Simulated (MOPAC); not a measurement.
**doublet BSiNH5Br−: PM6 (COSMO acetonitrile)**

We compute a geometry optimisation of doublet BSiNH5Br−. 

Program for the calculation: MOPAC 23.2.5.

8 further runs of the same task are left out: 2 that didn't finish, 6 set aside as unsound or not needed.

## (1) The structure to begin with

The species is BSiNH5Br− (9 atoms), meant as a doublet with charge -1. SMILES of the parent species: `N[SiH2]BBr`. The coordinates come from a GFN2-xTB relaxation. This is one conformer, not always the lowest. That shape belongs to the parent species and isn't relaxed for this state. The run starts from this shape.

Bond lengths: N1–Si2 1.726 Å, Si2–B3 1.969 Å, B3–Br4 1.864 Å, N1–H5 1.006 Å, N1–H6 1.008 Å, Si2–H7 1.469 Å, Si2–H8 1.483 Å, B3–H9 1.175 Å. Some angles: N1–Si2–B3 107.7°, Si2–B3–Br4 122.0°, N1–Si2–H7 103.8°, N1–Si2–H8 113.9°, B3–Si2–H7 114.8°, B3–Si2–H8 111.0°, Si2–N1–H5 119.7°, Si2–N1–H6 120.5°, Si2–B3–H9 122.6°, Br4–B3–H9 115.4°.

## (2) A geometry optimisation at PM6 (COSMO acetonitrile)

The input, mol.sdf:

```

     RDKit          3D

  9  8  0  0  0  0  0  0  0  0999 V2000
   -0.1945    0.8926   -1.1632 N   0  0  0  0  0  0  0  0  0  0  0  0
    0.6731   -0.2373   -0.1895 Si  0  0  0  0  0  4  0  0  0  0  0  0
   -0.3562   -0.5145    1.4655 B   0  0  0  0  0  0  0  0  0  0  0  0
   -2.1524   -0.0362    1.6030 Br  0  0  0  0  0  0  0  0  0  0  0  0
    0.1914    1.1912   -2.0435 H   0  0  0  0  0  0  0  0  0  0  0  0
   -1.1994    0.8453   -1.2290 H   0  0  0  0  0  0  0  0  0  0  0  0
    1.9843    0.3978   -0.0008 H   0  0  0  0  0  0  0  0  0  0  0  0
    0.9465   -1.5282   -0.8666 H   0  0  0  0  0  0  0  0  0  0  0  0
    0.1072   -1.0108    2.4242 H   0  0  0  0  0  0  0  0  0  0  0  0
  2  1  1  0
  3  2  1  0
  4  3  1  0
  5  1  1  0
  6  1  1  0
  7  2  1  0
  8  2  1  0
  9  3  1  0
M  END
$$$$
```

The input, run.mop:

```
PM6 EPS=35.7 CYCLES=200 DOUBLET GNORM=0.05 UHF CHARGE=-1 AUX(PRECISION=6) THREADS=1


N  -0.19450 1  0.89260 1 -1.16320 1
Si  0.67310 1 -0.23730 1 -0.18950 1
B  -0.35620 1 -0.51450 1  1.46550 1
Br -2.15240 1 -0.03620 1  1.60300 1
H   0.19140 1  1.19120 1 -2.04350 1
H  -1.19940 1  0.84530 1 -1.22900 1
H   1.98430 1  0.39780 1 -0.00080 1
H   0.94650 1 -1.52820 1 -0.86660 1
H   0.10720 1 -1.01080 1  2.42420 1
```

Launch:

```sh
$ obabel mol.sdf -omop -xk "PM6 EPS=35.7 CYCLES=200 DOUBLET GNORM=0.05 UHF CHARGE=-1 AUX(PRECISION=6) THREADS=1" -O run.mop
$ mopac run.mop
```

run.out:

```text
MOPAC v23.2.5
PM6 CALCULATION RESULTS
[...]
 *  GNORM      - EXIT WHEN GRADIENT NORM DROPS BELOW 0.050
[...]
           Empirical Formula: H5 N Si B Br  =     9 atoms
      MOLECULAR POINT GROUP   :   C1
[...]
 CYCLE:     1 TIME:   0.023 TIME LEFT:  2.00D  GRAD.:    51.247 HEAT: -79.56343
[...]
 CYCLE:    28 TIME:   0.016 TIME LEFT:  2.00D  GRAD.:     4.856 HEAT: -84.52536
[...]
     SCF FIELD WAS ACHIEVED
[...]
          FINAL HEAT OF FORMATION =        -84.52536 KCAL/MOL =    -353.65411 KJ/MOL
          VAN DER WAALS AREA      =        130.94 SQUARE ANGSTROMS
          DIELECTRIC ENERGY       =         -3.04405 EV
          COSMO AREA              =        130.94 SQUARE ANGSTROMS
          COSMO VOLUME            =        123.91 CUBIC ANGSTROMS
          GRADIENT NORM           =          4.85574          =       1.61858 PER ATOM
          IONIZATION POTENTIAL    =          7.420504 EV
          ALPHA SOMO LUMO (EV)    =         -7.421 -0.608
          BETA  SOMO LUMO (EV)    =         -8.596 -0.349
          NO. OF ALPHA ELECTRONS  =         13
          NO. OF BETA  ELECTRONS  =         12
          MOLECULAR WEIGHT        =        137.8457         POINT GROUP:  C1
[...]
                             CARTESIAN COORDINATES
   1    N       -0.254729203     0.809524959    -1.164471570
   2   Si        0.655339452    -0.258859955    -0.185624678
   3    B       -0.315073779    -0.707005393     1.477268100
   4   Br       -2.138337679     0.013090138     1.554199421
   5    H        0.138236259     1.489101682    -1.817229548
   6    H       -1.264033170     0.854442310    -1.217714337
   7    H        1.951873118     0.413599773     0.032934828
   8    H        1.056775556    -1.497911266    -0.876843811
   9    H        0.205533552    -0.748855656     2.543407024
           Empirical Formula: H5 N Si B Br  =     9 atoms
      MOLECULAR POINT GROUP   :   C1
[...]
              NET ATOMIC CHARGES AND DIPOLE CONTRIBUTIONS
  ATOM NO.   TYPE          CHARGE      No. of ELECS.   s-Pop       p-Pop       d-Pop
    1          N          -0.571515        5.5715     1.46969     4.10182
    2         Si           0.041119        3.9589     1.19448     1.83653     0.92788
    3          B          -0.889995        3.8900     1.29591     2.59409
    4         Br          -0.339564        7.3396     1.98044     5.35497     0.00415
    5          H           0.268125        0.7319     0.73188
    6          H           0.260623        0.7394     0.73938
    7          H           0.058593        0.9414     0.94141
    8          H           0.040104        0.9599     0.95990
    9          H           0.132510        0.8675     0.86749
 DIPOLE           X         Y         Z       TOTAL
 POINT-CHG.    -0.339     2.996    -4.009     5.016
 HYBRID        -1.952     1.146     0.390     2.297
 SUM           -2.291     4.142    -3.619     5.959
[...]
                    (S**2)  =    0.759981
[...]
 * JOB ENDED NORMALLY *
[...]
```

Wall time 0.26 s (1 thread of Intel Xeon Gold 6455B (Sapphire Rapids), shared host).

The path in brief:

```tsv
step	energy from the first frame kept (eV)	largest force (eV/Å)
0	0.0000	1.4084
2	-0.0999	0.9969
4	-0.1342	0.3104
6	-0.1527	0.2023
8	-0.1544	0.1506
10	-0.1626	0.0746
12	-0.1758	0.1033
14	-0.1792	0.4863
16	-0.1902	0.1403
18	-0.2015	0.1157
20	-0.2083	0.0706
22	-0.2112	0.0628
24	-0.2137	0.3496
26	-0.2151	0.1095
27	-0.2152	0.1012
```

After the run. Bond lengths: N1–Si2 1.711 Å, Si2–B3 1.977 Å, B3–Br4 1.962 Å, N1–H5 1.021 Å, N1–H6 1.012 Å, Si2–H7 1.477 Å, Si2–H8 1.475 Å, B3–H9 1.187 Å. Some angles: N1–Si2–B3 111.2°, Si2–B3–Br4 114.0°, N1–Si2–H7 105.5°, N1–Si2–H8 113.7°, B3–Si2–H7 114.2°, B3–Si2–H8 109.7°, Si2–N1–H5 125.2°, Si2–N1–H6 126.0°, Si2–B3–H9 123.2°, Br4–B3–H9 112.7°.

## (3) Results

At PM6 (COSMO acetonitrile):

| quantity | value |
| --- | --- |
| HOMO energy (over α and β) | -7.42 eV |
| LUMO energy (over α and β) | -0.61 eV |
| heat of formation | -84.5 kcal/mol |
| ⟨S²⟩ | 0.760 |

What this shows: At the final geometry: Bond lengths: N1–Si2 1.711 Å, Si2–B3 1.977 Å, B3–Br4 1.962 Å, N1–H5 1.021 Å, N1–H6 1.012 Å, Si2–H7 1.477 Å, Si2–H8 1.475 Å, B3–H9 1.187 Å. Some angles: N1–Si2–B3 111.2°, Si2–B3–Br4 114.0°, N1–Si2–H7 105.5°, N1–Si2–H8 113.7°, B3–Si2–H7 114.2°, B3–Si2–H8 109.7°, Si2–N1–H5 125.2°, Si2–N1–H6 126.0°, Si2–B3–H9 123.2°, Br4–B3–H9 112.7°. The optimisation stopped short of its gradient threshold. The optimisation took 27 steps and changed the energy by -0.215 eV.
